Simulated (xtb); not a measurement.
# C3H7NSi (SMILES NC1=C[SiH2]C1): GFN2-xTB

What is the adiabatic singlet–triplet gap of C3H7NSi at GFN2-xTB? 

The calculation is run with xtb 6.7.1.

4 further runs of the same task are left out: 1 that didn't finish, 3 set aside as unsound or not needed.

### 1 The system as given

C3H7NSi: 12 atoms, total charge 0, spin state singlet. SMILES: `NC1=C[SiH2]C1`. Geometry: a rough force-field guess. This is one conformer, not always the lowest. The run starts from this shape.

Bond lengths: N1–C2 1.264 Å, C2–C3 1.334 Å, C3–Si4 1.944 Å, C2–C5 1.584 Å, Si4–C5 1.922 Å, N1–H6 1.042 Å, N1–H7 1.016 Å, C3–H8 1.065 Å, Si4–H9 1.494 Å, Si4–H10 1.446 Å, C5–H11 1.062 Å, C5–H12 1.088 Å. Some angles: N1–C2–C3 134.0°, N1–C2–C5 125.8°, C3–C2–C5 100.2°, C2–C3–Si4 98.1°, C3–Si4–C5 71.0°, C2–C5–Si4 90.8°, C2–N1–H6 124.6°, C2–N1–H7 123.5°, C2–C3–H8 135.3°, Si4–C3–H8 126.6°.

### 2 An optimisation with harmonic vibrations at GFN2-xTB

xcontrol reads:

```
$chrg 0
$spin 0
$end
```

struc.tmol reads:

```
$coord
     -3.389034831904     -1.239471365142     -0.979445050394  n
     -1.303722053379     -0.455235023422     -0.117729937564  c
     -0.339016866758     -0.232814258554      2.201341962577  c
      3.012790360491      0.934280596015      1.256856845489  si
      1.037837587644      0.440306187038     -1.752154062753  c
     -3.913244858875     -1.163315402320     -2.875407271231  h
     -4.881351552521     -1.720595636472      0.128501376475  h
     -1.001932791277     -0.590539413946      4.067068565420  h
      3.383554626142      3.608998952810      2.081344353663  h
      4.943145596796     -0.927099636741      1.777854338048  h
      1.818294477115     -0.966216967521     -2.951941179278  h
      0.778189218121      2.207389086175     -2.771850279601  h
$end
```

Command:

```bash
$ xtb struc.tmol --gfn 2 --ohess --input xcontrol --json --parallel 1 > struc.out 2> xtb.err
```

The log of the run, shortened:

```text
* xtb version 6.7.1
[...]
          :  # basis functions                  33          :
[...]
          :  # electrons                        28          :
[...]
          :  Hamiltonian                  GFN2-xTB          :
[...]
          :  net charge                          0          :
          :  unpaired electrons                  0          :
[...]
   *** convergence criteria satisfied after 13 iterations ***
[...]
   *** GEOMETRY OPTIMIZATION CONVERGED AFTER 12 ITERATIONS ***
[...]
   *** convergence criteria satisfied after 3 iterations ***
[...]
         ::                     SUMMARY                     ::
         :::::::::::::::::::::::::::::::::::::::::::::::::::::
         :: total energy             -14.579983706324 Eh    ::
         :: gradient norm              0.000601983656 Eh/a0 ::
         :: HOMO-LUMO gap              4.304719606407 eV    ::
         ::.................................................::
         :: SCC energy               -14.795311774801 Eh    ::
         :: -> isotropic ES            0.023561808193 Eh    ::
         :: -> anisotropic ES          0.006195476002 Eh    ::
         :: -> anisotropic XC          0.006664360373 Eh    ::
         :: -> dispersion             -0.007438801701 Eh    ::
         :: repulsion energy           0.215328068477 Eh    ::
         :: add. restraining           0.000000000000 Eh    ::
         :: total charge              -0.000000000000 e     ::
         :::::::::::::::::::::::::::::::::::::::::::::::::::::
[...]
        14        2.0000           -0.3421953              -9.3116 (HOMO)
        15                         -0.1839994              -5.0069 (LUMO)
[...]
     #   Z          covCN         q      C6AA      α(0)
     1   7          2.633    -0.265    26.872     7.699
     2   6          3.320     0.068    24.428     7.867
     3   6          2.861    -0.205    33.422     9.476
     4  14          4.038     0.436    98.267    18.956
     5   6          3.769    -0.176    23.970     6.977
     6   1          0.860     0.159     1.341     1.814
     7   1          0.860     0.157     1.354     1.823
     8   1          0.926     0.004     2.993     2.705
     9   1          0.918    -0.094     5.359     3.620
    10   1          0.918    -0.093     5.311     3.604
    11   1          0.925     0.007     2.936     2.679
    12   1          0.925     0.001     3.033     2.724
[...]
     #   Z sym  total        # sym  WBO       # sym  WBO       # sym  WBO
[...]
molecular dipole:
                 x           y           z       tot (Debye)
 q only:       -0.214       0.055      -0.069
   full:       -0.658       0.075      -0.375       1.934
molecular quadrupole (traceless):
[...]
 projected vibrational frequencies (cm⁻¹)
eigval :       -0.00    -0.00    -0.00     0.00     0.00     0.00
eigval :      151.29   338.75   385.52   433.92   451.06   480.17
eigval :      491.91   514.43   618.28   692.69   703.82   794.86
Molecule has no symmetry elements
It seems to be the C1 point group
eigval :      808.64   834.84   935.34  1021.77  1067.02  1150.61
eigval :     1164.67  1337.51  1471.96  1479.23  1639.60  2220.37
eigval :     2243.60  2970.05  2993.72  3077.38  3453.95  3510.63
[...]
          | TOTAL ENERGY              -14.579983706347 Eh   |
          | TOTAL ENTHALPY            -14.483024547041 Eh   |
          | TOTAL FREE ENERGY         -14.519010982917 Eh   |
          | GRADIENT NORM               0.000602703607 Eh/α |
[...]
```

Standard error:

```text
normal termination of xtb
```

It also wrote vibspectrum:

```text
$vibrational spectrum
#  mode     symmetry     wave number   IR intensity    selection rules
#                         cm**(-1)      (km*mol⁻¹)        IR
     1                      -0.00         0.00000          -
     2                      -0.00         0.00000          -
     3                      -0.00         0.00000          -
     4                       0.00         0.00000          -
     5                       0.00         0.00000          -
     6                       0.00         0.00000          -
     7        a            151.29         3.08601         YES
     8        a            338.75        13.77931         YES
     9        a            385.52        38.96705         YES
    10        a            433.92       218.39049         YES
    11        a            451.06         3.22424         YES
    12        a            480.17        25.38498         YES
    13        a            491.91       110.64416         YES
    14        a            514.43        31.82661         YES
    15        a            618.28       143.42024         YES
    16        a            692.69        64.27835         YES
    17        a            703.82       110.95326         YES
    18        a            794.86       224.46395         YES
    19        a            808.64        10.88588         YES
    20        a            834.84       120.11608         YES
    21        a            935.34        47.65595         YES
    22        a           1021.77        17.15651         YES
    23        a           1067.02         0.37819         YES
    24        a           1150.61         0.37168         YES
    25        a           1164.67         0.31751         YES
    26        a           1337.51        73.37571         YES
    27        a           1471.96         1.69377         YES
    28        a           1479.23        28.18281         YES
    29        a           1639.60       405.79075         YES
    30        a           2220.37       544.90292         YES
    31        a           2243.60       249.15397         YES
    32        a           2970.05        71.38811         YES
    33        a           2993.72        56.01156         YES
    34        a           3077.38        70.03006         YES
    35        a           3453.95         3.23799         YES
    36        a           3510.63         0.25707         YES
$end
```

Run time: 0.34 s. Hardware: 1 thread of Arm Neoverse V1, shared host.

### 3 The triplet: a structure relaxation at GFN2-xTB

start.xyz reads:

```xyz
12
C3H7NSi
N     -1.771950    -0.722340    -0.553260
C     -0.597060    -0.251410    -0.046750
C     -0.158280    -0.156440     1.228040
Si     1.522360     0.489920     0.745400
C      0.550550     0.213850    -0.898640
H     -2.007870    -0.470820    -1.498860
H     -2.548630    -0.822630     0.079870
H     -0.704920    -0.408990     2.121790
H      1.854780     1.889820     1.022230
H      2.709300    -0.352040     0.905870
H      0.918310    -0.556500    -1.574410
H      0.310400     1.092380    -1.497190
```

Command:

```bash
$ xtb start.xyz --chrg 0 -u 2 --gfn 2 --opt normal | tee run.log
```

The log of the run, shortened:

```text
* xtb version 6.7.1
[...]
          :  # basis functions                  33          :
[...]
          :  # electrons                        28          :
[...]
          :  Hamiltonian                  GFN2-xTB          :
[...]
          :  net charge                          0          :
          :  unpaired electrons                  2          :
[...]
   *** convergence criteria satisfied after 20 iterations ***
[...]
   *** GEOMETRY OPTIMIZATION CONVERGED AFTER 24 ITERATIONS ***
[...]
   *** convergence criteria satisfied after 3 iterations ***
[...]
         ::                     SUMMARY                     ::
         :::::::::::::::::::::::::::::::::::::::::::::::::::::
         :: total energy             -14.447609375887 Eh    ::
         :: gradient norm              0.000596369068 Eh/a0 ::
         :: HOMO-LUMO gap              1.549343323671 eV    ::
         ::.................................................::
         :: SCC energy               -14.628726053923 Eh    ::
         :: -> isotropic ES            0.020186438033 Eh    ::
         :: -> anisotropic ES          0.005380090445 Eh    ::
         :: -> anisotropic XC          0.004720079754 Eh    ::
         :: -> dispersion             -0.007528606701 Eh    ::
         :: repulsion energy           0.181116678037 Eh    ::
         :: add. restraining           0.000000000000 Eh    ::
         :: total charge              -0.000000000000 e     ::
         :::::::::::::::::::::::::::::::::::::::::::::::::::::
[...]
        15        1.0000           -0.2473569              -6.7309 (HOMO)
        16                         -0.1904196              -5.1816 (LUMO)
[...]
molecular dipole:
                 x           y           z       tot (Debye)
 q only:       -0.117       0.369       0.260
   full:       -0.453       0.764       0.111       2.274
molecular quadrupole (traceless):
[...]
          | TOTAL ENERGY              -14.447609375887 Eh   |
          | GRADIENT NORM               0.000596369068 Eh/α |
          | HOMO-LUMO GAP               1.549343323671 eV   |
           -------------------------------------------------
[...]
```

Standard error:

```text
normal termination of xtb
```

It also wrote xtbopt.xyz:

```text
12
 energy: -14.447609375887 gnorm: 0.000596369068 xtb: 6.7.1 (unknown-commit)
N           -1.80989176834667       -0.57164190360890       -0.56277150663815
C           -0.47347658299626       -0.75011360665884       -0.21601642598937
C           -0.05756117014525       -0.49831578811704        1.20521117600713
Si           1.40363653271061        0.54620157749303        0.75976232736270
C            0.59061672344786        0.01553694928603       -0.93715370186562
H           -2.03612229024901        0.23042760971890       -1.14619037944078
H           -2.47010712262857       -0.71734399786910        0.18782656900808
H           -0.80856125568797       -0.40949214415830        1.98392539249514
H            1.58323044468777        2.00095178985474        0.90329617685660
H            2.69456551963013       -0.11354605421620        0.95984363202745
H            1.25851070521427       -0.60189440830687       -1.53198340112086
H            0.20215026436306        0.81402997658259       -1.57165985870246
```

It took 0.14 s on 1 thread of Arm Neoverse V1, shared host.

Steps, from the record of the run:

| step | energy from the first frame kept (eV) |
| --- | --- |
| 0 | 0.0000 |
| 1 | -0.4192 |
| 2 | -0.5189 |
| 3 | -0.5351 |
| 4 | -0.5639 |
| 5 | -0.5168 |
| 6 | -0.6390 |
| 7 | -0.7049 |
| 8 | -0.8484 |
| 9 | -0.8728 |
| 10 | -0.8845 |
| 11 | -0.8912 |
| 12 | -0.8973 |
| 13 | -0.9035 |
| 14 | -0.9109 |
| 15 | -0.9179 |
| 16 | -0.9224 |
| 17 | -0.9222 |
| 18 | -0.9264 |
| 19 | -0.9276 |
| 20 | -0.9288 |
| 21 | -0.9293 |
| 22 | -0.9294 |
| 23 | -0.9295 |

After the run. Bond lengths: N1–C2 1.392 Å, C2–C3 1.502 Å, C3–Si4 1.851 Å, C2–C5 1.496 Å, Si4–C5 1.955 Å, N1–H6 1.017 Å, N1–H7 1.010 Å, C3–H8 1.085 Å, Si4–H9 1.473 Å, Si4–H10 1.463 Å, C5–H11 1.087 Å, C5–H12 1.091 Å. Some angles: N1–C2–C3 118.7°, N1–C2–C5 119.8°, C3–C2–C5 100.0°, C2–C3–Si4 94.9°, C3–Si4–C5 74.2°, C2–C5–Si4 90.9°, C2–N1–H6 117.2°, C2–N1–H7 115.1°, C2–C3–H8 120.1°, Si4–C3–H8 132.3°.

### 4 What came out

Level: GFN2-xTB.

| quantity | value |
| --- | --- |
| run 1, GFN2-xTB: total energy at the end | -14.57998 Eh |
| run 1, GFN2-xTB: dipole moment | 1.93 D |
| run 1, GFN2-xTB: HOMO energy | -9.31 eV |
| run 1, GFN2-xTB: LUMO energy | -5.01 eV |
| run 1, GFN2-xTB: HOMO–LUMO gap | 4.30 eV |
| run 1, GFN2-xTB: dispersion energy | -19.53 kJ/mol |
| run 1, GFN2-xTB: mean polarisability (D4 model) | 69.9 bohr³ |
| run 1, GFN2-xTB: lowest harmonic wavenumber | 151 cm⁻¹ |
| run 1, GFN2-xTB: highest harmonic wavenumber | 3511 cm⁻¹ |
| run 1, GFN2-xTB: zero-point energy | 235.9 kJ/mol |
| triplet: total energy at the end | -14.44761 Eh |
| triplet: dipole moment | 2.27 D |
| triplet: HOMO energy (partly filled) | -6.73 eV |
| triplet: LUMO energy | -5.18 eV |
| triplet: dispersion energy | -19.77 kJ/mol |
| triplet: mean polarisability (D4 model) | 70.3 bohr³ |
| adiabatic energy of the triplet above the singlet (no zero-point term) | 3.602 eV |

The method runs without spin polarisation, so open shells lack the exchange term that lowers high spin: such gaps come out too high and can have the wrong sign. The adiabatic energy of the triplet above the singlet (no zero-point term) is 3.60 eV (83 kcal/mol). All 30 modes (run 1, GFN2-xTB) are real, so the shape is a minimum at this level. Mulliken charges (run 1, GFN2-xTB) run from -0.27 on N1 to +0.44 on Si4. The optimisation (triplet) took 24 steps and changed the energy by -0.930 eV. Mulliken charges (triplet) run from -0.25 on N1 to +0.42 on Si4.
